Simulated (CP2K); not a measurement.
# CH2BrF (bromofluoromethane) at B3LYP/cc-pVDZ, part 2 of 2

CP2K 2026.2. Earlier steps stand in the parts before.

### Step 3. The distorted shape at the same level

Contents of gas.inp:

```
&global
 project_name gas
 run_type ENERGY
 print_level MEDIUM
&end global

&force_eval
 method Quickstep
 &dft
  basis_set_file_name ./cc_pvdz.basis
  potential_file_name POTENTIAL
  charge 0
  multiplicity 1
  &qs
   method GAPW
   eps_default 1.0E-10
  &end qs
  &mgrid
   cutoff 280
   rel_cutoff 50
   ngrids 4
  &end mgrid
  &poisson
   periodic NONE
   poisson_solver MULTIPOLE
  &end poisson
  &scf
   scf_guess ATOMIC
   eps_scf 1.0E-07
   max_scf 150
   added_mos 10
   &diagonalization
    algorithm STANDARD
   &end diagonalization
   &mixing
    method DIRECT_P_MIXING
    alpha 0.4
   &end mixing
  &end scf
  &xc
   &xc_functional
    &hyb_gga_xc_b3lyp
    &end hyb_gga_xc_b3lyp
   &end xc_functional
   &hf
    fraction 0.2
    &screening
     eps_schwarz 1.0E-10
     screen_on_initial_p F
    &end screening
    &interaction_potential
     potential_type COULOMB
    &end interaction_potential
    &memory
     max_memory 1050
    &end memory
   &end hf
  &end xc
  &print
   &moments
    periodic F
    reference COM
    max_moment 1
   &end moments
   &mo ON
    energies T
    occupation_numbers T
    ndigits 6
    &each
     qs_scf 0
    &end each
    add_last NUMERIC
   &end mo
   &lowdin ON
   &end lowdin
   &hirshfeld OFF
   &end hirshfeld
  &end print
 &end dft
 &subsys
  &cell
   abc [angstrom] 9.7 9.2 8.9
   periodic NONE
  &end cell
  &coord
   SCALED T
   F    0.59186222   0.61998766   0.50598876
   C    0.53651170   0.48548766   0.49628090
   Br   0.36177974   0.49137897   0.39158427
   H    0.63822026   0.38001234   0.39903135
   H    0.51592407   0.44366158   0.60841573
  &end coord
  &kind F
   basis_set cc-pVDZ
   potential ALL
   lebedev_grid 194
   radial_grid 100
  &end kind
  &kind C
   basis_set cc-pVDZ
   potential ALL
   lebedev_grid 194
   radial_grid 100
  &end kind
  &kind Br
   basis_set cc-pVDZ
   potential ALL
   lebedev_grid 194
   radial_grid 100
  &end kind
  &kind H
   basis_set cc-pVDZ
   potential ALL
   lebedev_grid 194
   radial_grid 100
  &end kind
 &end subsys
&end force_eval
```

Started as:

```sh
OMP_NUM_THREADS=1 cp2k.psmp -i gas.inp -o gas.out
```

Log:

```text
CP2K| version string:                                       CP2K version 2026.2
 CP2K| Input file name                                                   gas.inp

 GLOBAL| Basis set file name                                     ./cc_pvdz.basis
 GLOBAL| Potential file name                                           POTENTIAL
 GLOBAL| Coordinate file name                                      __STD_INPUT__
 GLOBAL| Method name                                                        CP2K
 GLOBAL| Project name                                                        gas
 GLOBAL| Run type                                                         ENERGY
 GLOBAL| FFT library                                                       FFTW3
 GLOBAL| Diagonalization library                                       ScaLAPACK
 GLOBAL| Global print level                                               MEDIUM
 GLOBAL| Total number of message passing processes                             1
 GLOBAL| Number of threads for this process                                    1
 GLOBAL| CPU model name                                                  UNKNOWN

 CELL| Volume [angstrom^3]:                                           794.236000
 CELL| Vector a [angstrom]:       9.700     0.000     0.000   |a| =     9.700000
 CELL| Vector b [angstrom]:       0.000     9.200     0.000   |b| =     9.200000
 CELL| Vector c [angstrom]:       0.000     0.000     8.900   |c| =     8.900000
 CELL| Angle (b,c), alpha [degree]:                                    90.000000
 CELL| Angle (a,c), beta  [degree]:                                    90.000000
 CELL| Angle (a,b), gamma [degree]:                                    90.000000
 CELL| Numerically orthorhombic:                                             YES
 CELL| Periodicity                                                          NONE

 GENERATE|  Preliminary Number of Bonds generated:                             0
 GENERATE|  Achieved consistency in connectivity generation.

 PW_GRID| Information for grid number                                          1
 PW_GRID| Cutoff [a.u.]                                                     33.8
 PW_GRID| spherical cutoff:                                                   NO
 PW_GRID|   Bounds   1              0      49                Points:          50
 PW_GRID|   Bounds   2              0      49                Points:          50
 PW_GRID|   Bounds   3              0      49                Points:          50
 PW_GRID| Volume element (a.u.^3)  0.4288E-01     Volume (a.u.^3)      5359.7703
 PW_GRID| Grid span                                                    HALFSPACE

 DFT| Spin restricted Kohn-Sham (RKS) calculation                            RKS
 DFT| Multiplicity                                                             1
 DFT| Number of spin states                                                    1
 DFT| Charge                                                                   0
 DFT| Self-interaction correction (SIC)                                       NO
 DFT| Cutoffs: density                                              1.000000E-10
 DFT|          gradient                                             1.000000E-10
 DFT|          tau                                                  1.000000E-10
 DFT|          cutoff_smoothing_range                               0.000000E+00
 DFT| XC density smoothing                                                  NONE
 DFT| XC derivatives                                                          PW

 FUNCTIONAL| HYB_GGA_XC_B3LYP:
 FUNCTIONAL| {scale=1.000, spin-unpolarized}

[... 248 lines left out ...]
  Step     Update method      Time    Convergence         Total energy    Change
[... 1 line left out ...]
  Decoupling Energy:                                               0.0001363598
[... 1 line left out ...]
 POWELL| Error in trust region
 POWELL| Error in trust region
[... 2 lines left out ...]
  Decoupling Energy:                                               0.0001073064
[... 1 line left out ...]
  Decoupling Energy:                                               0.0000976756
[... 1 line left out ...]
  Decoupling Energy:                                               0.0000969324
[... 1 line left out ...]
  Decoupling Energy:                                               0.0000980853
[... 1 line left out ...]
  Decoupling Energy:                                               0.0000990925
[... 1 line left out ...]
  Decoupling Energy:                                               0.0000997392
[... 1 line left out ...]
  Decoupling Energy:                                               0.0001002891
[... 1 line left out ...]
  Decoupling Energy:                                               0.0001003644
[... 1 line left out ...]
  Decoupling Energy:                                               0.0001003390
[... 1 line left out ...]
  Decoupling Energy:                                               0.0001003561
[... 1 line left out ...]
  Decoupling Energy:                                               0.0001003565
[... 1 line left out ...]
  Decoupling Energy:                                               0.0001003551
[... 1 line left out ...]
  Decoupling Energy:                                               0.0001003553
[... 1 line left out ...]
  Decoupling Energy:                                               0.0001003553
[... 2 lines left out ...]
  *** SCF run converged in    15 steps ***

  Electronic density on regular grids:        -29.5385456976       22.4614543024
  Core density on regular grids:               52.0000000000        0.0000000000
  Hard and soft densities (Lebedev):          -58.3766708127      -35.9151922156
  Total Rho_soft + Rho1_hard - Rho1_soft      -52.0000242947
  Total charge density (r-space):              -0.0000242947
  Total Rho_soft + Rho0_soft (g-space):        -0.0000243959

  Overlap energy of the core charge distribution:               0.00000104845665
  Self energy of the core charge distribution:               -827.62932406758966
  Core Hamiltonian energy:                                  -2086.15571050239623
  Hartree energy:                                             173.20098150854517
  Exchange-correlation energy:                                -16.84348527215094
  Hartree-Fock Exchange energy:                               -21.06946566565302

  GAPW| Exc from hard and soft atomic rho1:                   -69.92365914886328
  GAPW| local Eh = 1 center integrals:                        135.19338569367511

  Total energy:                                             -2713.22727640597623

 MO| EIGENVALUES AND OCCUPATION NUMBERS
 MO|
 MO|  Index      Eigenvalue [a.u.]        Eigenvalue [eV]             Occupation
 MO|      1            -482.883804          -13139.936557               2.000000
 MO|      2             -62.536034           -1701.692027               2.000000
 MO|      3             -56.352915           -1533.440814               2.000000
[... 32 lines of this table left out ...]
 MO|     36               0.504596              13.730747               0.000000
 MO| Sum:                                                              52.000000
 MO| E(Fermi):           -0.282384 a.u.         -7.684071 eV
 MO| Band gap:            0.234672 a.u.          6.385742 eV

 !-----------------------------------------------------------------------------!
                     Mulliken Population Analysis

 #  Atom  Element  Kind  Atomic population                           Net charge
       1     F        1          9.157513                             -0.157513
       2     C        2          5.915489                              0.084511
       3     Br       3         35.061375                             -0.061375
       4     H        4          0.955811                              0.044189
       5     H        4          0.909811                              0.090189
 # Total charge                             52.000000                 -0.000000

 !-----------------------------------------------------------------------------!

 LOWDIN POPULATION ANALYSIS

 #  Atom  Element  Kind  Atomic population                           Net charge
       1     F        1          9.125419                             -0.125419
       2     C        2          6.158844                             -0.158844
       3     Br       3         34.944928                              0.055072
       4     H        4          0.911739                              0.088261
       5     H        4          0.859070                              0.140930
 # Total charge                             52.000000                 -0.000000

 ELECTRIC/MAGNETIC MOMENTS
  Reference Point [Bohr]              7.75216323      8.88343719      7.13052937
  Charges
    Electronic=    -52.00000000    Core=    52.00000000    Total=     0.00000000
  Dipoles are based on the traditional operator.
  Dipole moment [Debye]
    X=  0.3377630E+00 Y= -0.9838031E+00 Z=  0.8276933E+00  Total=      1.3292963

 ENERGY| Total FORCE_EVAL ( QS ) energy [hartree]          -2713.227276405976227

 MEMORY| Estimated peak process memory [MiB]                                 502

 -------------------------------------------------------------------------------
 ----                             MULTIGRID INFO                            ----
 -------------------------------------------------------------------------------
 count for grid        1:         162831          cutoff [a.u.]          140.00
 count for grid        2:           6699          cutoff [a.u.]           46.67
 count for grid        3:           3173          cutoff [a.u.]           15.56
 count for grid        4:             64          cutoff [a.u.]            5.19
 total gridlevel count  :         172767

 -------------------------------------------------------------------------------
 -                                                                             -
 -                                T I M I N G                                  -
 -                                                                             -
 -------------------------------------------------------------------------------
 SUBROUTINE                       CALLS  ASD         SELF TIME        TOTAL TIME
                                MAXIMUM       AVERAGE  MAXIMUM  AVERAGE  MAXIMUM
 CP2K                                 1  1.0    0.014    0.014   57.966   57.966
 qs_energies                          1  2.0    0.000    0.000   57.535   57.535
 scf_env_do_scf                       1  3.0    0.000    0.000   57.347   57.347
 scf_env_do_scf_inner_loop           15  4.0    0.001    0.001   57.347   57.347
 qs_ks_update_qs_env                 15  5.0    0.000    0.000   55.533   55.533
 rebuild_ks_matrix                   15  6.0    0.000    0.000   55.532   55.532
 qs_ks_build_kohn_sham_matrix        15  7.0    0.002    0.002   55.532   55.532
 hfx_ks_matrix                       15  8.0    0.000    0.000   25.581   25.581
 integrate_four_center               15  9.0    0.004    0.004   25.580   25.580
 integrate_four_center_main          15 10.0    0.002    0.002   20.977   20.977
 integrate_four_center_bin           15 11.0   20.975   20.975   20.975   20.975
 qs_vxc_create                       15  8.0    0.000    0.000   14.733   14.733
 xc_vxc_pw_create                    15  9.0    0.076    0.076   14.733   14.733
 xc_functional_eval                 165 10.1    0.001    0.001   12.123   12.123
 libxc_lda_eval                     165 11.1   12.118   12.118   12.122   12.122
 -------------------------------------------------------------------------------

 -------------------------------------------------------------------------------
```

It took 59 s on 1 thread of Arm Neoverse N1, shared host; peak memory 0.49 GiB.

### Step 4. Outcome

What follows sums up all 2 parts.

Level: B3LYP/cc-pVDZ.

| quantity | value |
| --- | --- |
| first shape: total energy | -2713.29796 Eh |
| first shape: dipole moment | 1.75 D |
| first shape: HOMO energy | -7.79 eV |
| first shape: LUMO energy | -0.12 eV |
| first shape: HOMO–LUMO gap | 7.66 eV |
| distorted shape: total energy | -2713.22728 Eh |
| distorted shape: dipole moment | 1.33 D |
| distorted shape: HOMO energy | -7.68 eV |
| distorted shape: LUMO energy | -1.30 eV |
| distorted shape: HOMO–LUMO gap | 6.39 eV |
| energy change with the C2–H4 bond stretched from 1.088 to 1.632 Å | 1.923 eV |

With the C2–H4 bond stretched from 1.088 to 1.632 Å the energy rises by 1.92 eV (44 kcal/mol). The first shape isn't relaxed at this level, so the change isn't measured from a minimum.
